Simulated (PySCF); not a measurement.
# CH3B2Br2F: core binding energies at several levels of theory, part 3 of 3

PySCF 2.14.0. Atoms count from 0.

**10. Core-electron binding energies: SCAN, non-relativistic**

Job settings and geometry (Å):

```
{"job": {"kind": "xps", "x2c": false}, "charge": 0, "multiplicity": 1}
F     -1.993683    -0.361508     0.898676
B     -1.202276     0.369340     0.139884
Br    -1.521564     2.257358     0.111984
C     -0.029438    -0.294631    -0.649355
B      1.147657    -0.448288     0.360287
Br     2.625507     0.751419     0.338533
H     -0.375263    -1.305879    -0.926795
H      0.244272     0.300996    -1.529449
H      1.158722    -1.291903     1.220067
```

Method: delta-SCF UKS SCAN, pcX-2 on the ionised atom, pcseg-1 elsewhere, non-relativistic.

Output:

```text
ground state, core basis on atom 0 (F), 156 functions
  cycle   1  E = -5337.15363038  |g| = 6.38e-01
  cycle   2  E = -5337.03038032  |g| = 1.10e+00
  cycle   3  E = -5337.22128146  |g| = 1.59e-01
  cycle   4  E = -5337.22634015  |g| = 3.71e-02
  cycle   5  E = -5337.22662340  |g| = 9.27e-03
  cycle   6  E = -5337.22664510  |g| = 5.32e-03
  cycle   7  E = -5337.22664958  |g| = 1.95e-03
  cycle   8  E = -5337.22665085  |g| = 2.73e-04
  E(ground) = -5337.51447383 Eh
hole in F 1s of atom 0
  cycle   1  E = -5310.86381694  |g| = 2.58e+00
  cycle   2  E = -5310.18367117  |g| = 2.32e+00
  cycle   3  E = -5311.42518937  |g| = 6.85e-01
  cycle   4  E = -5311.57923941  |g| = 5.24e-01
  cycle   5  E = -5311.74612798  |g| = 1.15e-01
  cycle   6  E = -5311.75343865  |g| = 5.64e-02
  cycle   7  E = -5311.75525968  |g| = 1.85e-02
  cycle   8  E = -5311.75546764  |g| = 4.45e-03
  cycle   9  E = -5311.75548434  |g| = 1.43e-03
  cycle  10  E = -5311.75548563  |g| = 3.86e-04
  E(ion) = -5312.04884482 Eh   <S^2> = 0.7563   hole on atom = 1.000   binding energy = 692.955 eV
ground state, core basis on atom 1 (B), 156 functions
  cycle   1  E = -5337.18193574  |g| = 1.25e-01
  cycle   2  E = -5337.17668183  |g| = 2.16e-01
  cycle   3  E = -5337.18422542  |g| = 8.63e-03
  cycle   4  E = -5337.18423257  |g| = 6.69e-03
  cycle   5  E = -5337.18425064  |g| = 8.40e-04
  cycle   6  E = -5337.18424799  |g| = 3.20e-04
  E(ground) = -5337.47240763 Eh
hole in B 1s of atom 1
  cycle   1  E = -5329.46182050  |g| = 1.17e+00
  cycle   2  E = -5326.71743683  |g| = 2.33e+00
  cycle   3  E = -5329.70912351  |g| = 4.85e-01
  cycle   4  E = -5329.76421754  |g| = 4.27e-01
  cycle   5  E = -5329.87012541  |g| = 1.34e-01
  cycle   6  E = -5329.87815982  |g| = 4.54e-02
  cycle   7  E = -5329.87858982  |g| = 2.79e-02
  cycle   8  E = -5329.87917171  |g| = 1.13e-02
  cycle   9  E = -5329.87927160  |g| = 3.39e-03
  cycle  10  E = -5329.87929747  |g| = 2.64e-03
  cycle  11  E = -5329.87930364  |g| = 1.17e-03
  cycle  12  E = -5329.87930569  |g| = 5.84e-04
  cycle  13  E = -5329.87930779  |g| = 1.84e-04
  E(ion) = -5330.16567630 Eh   <S^2> = 0.8816   hole on atom = 1.000   binding energy = 198.826 eV
ground state, core basis on atom 3 (C), 156 functions
  cycle   1  E = -5337.18521285  |g| = 4.12e-02
  cycle   2  E = -5337.18511584  |g| = 2.68e-02
  cycle   3  E = -5337.18519800  |g| = 1.94e-02
  cycle   4  E = -5337.18529131  |g| = 3.05e-03
  cycle   5  E = -5337.18529539  |g| = 4.82e-04
  E(ground) = -5337.47137751 Eh
hole in C 1s of atom 3
  cycle   1  E = -5325.94108606  |g| = 1.51e+00
  cycle   2  E = -5325.02661110  |g| = 1.91e+00
  cycle   3  E = -5326.37760698  |g| = 4.68e-01
  cycle   4  E = -5326.43170099  |g| = 3.52e-01
  cycle   5  E = -5326.50776751  |g| = 5.46e-02
  cycle   6  E = -5326.50893734  |g| = 2.29e-02
  cycle   7  E = -5326.50921317  |g| = 9.78e-03
  cycle   8  E = -5326.50926027  |g| = 2.50e-03
  cycle   9  E = -5326.50926166  |g| = 1.65e-03
  cycle  10  E = -5326.50926480  |g| = 5.92e-04
  cycle  11  E = -5326.50926418  |g| = 1.49e-04
  E(ion) = -5326.79272080 Eh   <S^2> = 0.7657   hole on atom = 1.000   binding energy = 290.581 eV
ground state, core basis on atom 4 (B), 156 functions
  cycle   1  E = -5337.17941765  |g| = 4.23e-02
  cycle   2  E = -5337.17897659  |g| = 4.56e-02
  cycle   3  E = -5337.17959404  |g| = 1.45e-02
  cycle   4  E = -5337.17965478  |g| = 3.23e-03
  cycle   5  E = -5337.17966197  |g| = 7.77e-04
  cycle   6  E = -5337.17966327  |g| = 1.66e-04
  E(ground) = -5337.46730226 Eh
hole in B 1s of atom 4
  cycle   1  E = -5329.50546381  |g| = 1.17e+00
  cycle   2  E = -5326.93631639  |g| = 2.20e+00
  cycle   3  E = -5329.76734466  |g| = 4.80e-01
  cycle   4  E = -5329.89238793  |g| = 2.51e-01
  cycle   5  E = -5329.91984302  |g| = 1.49e-01
  cycle   6  E = -5329.93356457  |g| = 3.53e-02
  cycle   7  E = -5329.93387947  |g| = 3.37e-02
  cycle   8  E = -5329.93493803  |g| = 1.34e-02
  cycle   9  E = -5329.93512054  |g| = 7.95e-03
  cycle  10  E = -5329.93523611  |g| = 5.28e-03
  cycle  11  E = -5329.93527274  |g| = 2.77e-03
  cycle  12  E = -5329.93528094  |g| = 1.31e-03
  cycle  13  E = -5329.93528063  |g| = 5.89e-04
  cycle  14  E = -5329.93528089  |g| = 2.48e-04
  E(ion) = -5330.22004124 Eh   <S^2> = 0.9381   hole on atom = 1.000   binding energy = 197.208 eV
```

Run time: 37 s. Hardware: 1 thread of Arm Neoverse N1, shared host; peak memory 0.53 GiB.

Binding energies by hole, beside the orbital energy of the ground state; the difference holds orbital relaxation and, for a density functional, its self-interaction error:

```
     hole  stands for               environment          ΔSCF (eV)  −ε (eV)   ⟨S²⟩
F1s on F0          F0      fluorine bonded to B             692.96    667.0  0.756
B1s on B1          B1  boron bonded to C, Br, F  198.83 (doubtful)    183.2  0.882
C1s on C3          C3     sp3 CH2 bonded to 2 B             290.58    273.7  0.766
B1s on B4          B4  boron bonded to C, Br, H  197.21 (doubtful)    181.9  0.938
```

Doubtful: the ion did not converge, its hole moved, or its ⟨S²⟩ is well above 0.75.

**11. Results**

This closing draws on all 3 parts.

```
                                                   quantity                    value
                                                point group                       C1
                       rotational constants (main isotopes)     2.45, 0.57, 0.48 GHz
                           F1s binding energies, SCAN/pcX-2             F0 693.60 eV
                           C1s binding energies, SCAN/pcX-2             C3 290.69 eV
                          B1s binding energies, B3LYP/pcX-2  B1 199.19, B4 197.53 eV
                          F1s binding energies, B3LYP/pcX-2             F0 693.25 eV
                          C1s binding energies, B3LYP/pcX-2             C3 290.68 eV
                           B1s binding energies, PBE0/pcX-2  B1 198.62, B4 196.99 eV
                           F1s binding energies, PBE0/pcX-2             F0 692.68 eV
                           C1s binding energies, PBE0/pcX-2             C3 290.23 eV
                            F1s binding energies, PBE/pcX-2             F0 692.32 eV
B1s binding energies, PBE/pcX-2 (standing for 1 of 2 atoms)             B1 197.81 eV
                            C1s binding energies, PBE/pcX-2             C3 289.77 eV
                             B1s binding energies, HF/pcX-2  B1 199.71, B4 197.88 eV
                             F1s binding energies, HF/pcX-2             F0 692.97 eV
                             C1s binding energies, HF/pcX-2             C3 290.58 eV
                           F1s binding energies, SCAN/pcX-1             F0 693.83 eV
                           C1s binding energies, SCAN/pcX-1             C3 290.68 eV
                       F1s binding energies, SCAN/def2-TZVP             F0 694.31 eV
                       C1s binding energies, SCAN/def2-TZVP             C3 291.07 eV
         F1s binding energies, SCAN/pcX-2, non-relativistic             F0 692.96 eV
         C1s binding energies, SCAN/pcX-2, non-relativistic             C3 290.58 eV
```

In words: Single values in the summary come from the first sound run of each kind (SCAN/pcX-2), which need not be the best level. The start of the PBE0/def2-SVP relaxation was shaken at random by about 0.01 Å, so part of the energy gained, and of the first lengths quoted, undoes that. Relaxing lowered the energy by 0.074 eV in 9 steps; the close pair that moved most is B1–C3, from 1.612 to 1.562 Å. At B3LYP/pcX-2: B1 (boron bonded to C, Br, F) binds its B1s electron 1.65 eV more tightly than B4 (boron bonded to C, Br, H). At PBE0/pcX-2: B1 (boron bonded to C, Br, F) binds its B1s electron 1.64 eV more tightly than B4 (boron bonded to C, Br, H). At HF/pcX-2: The B1s levels kept as sound span 1.82 eV, from B4 (boron bonded to C, Br, H) up to B1 (boron bonded to C, Br, F).
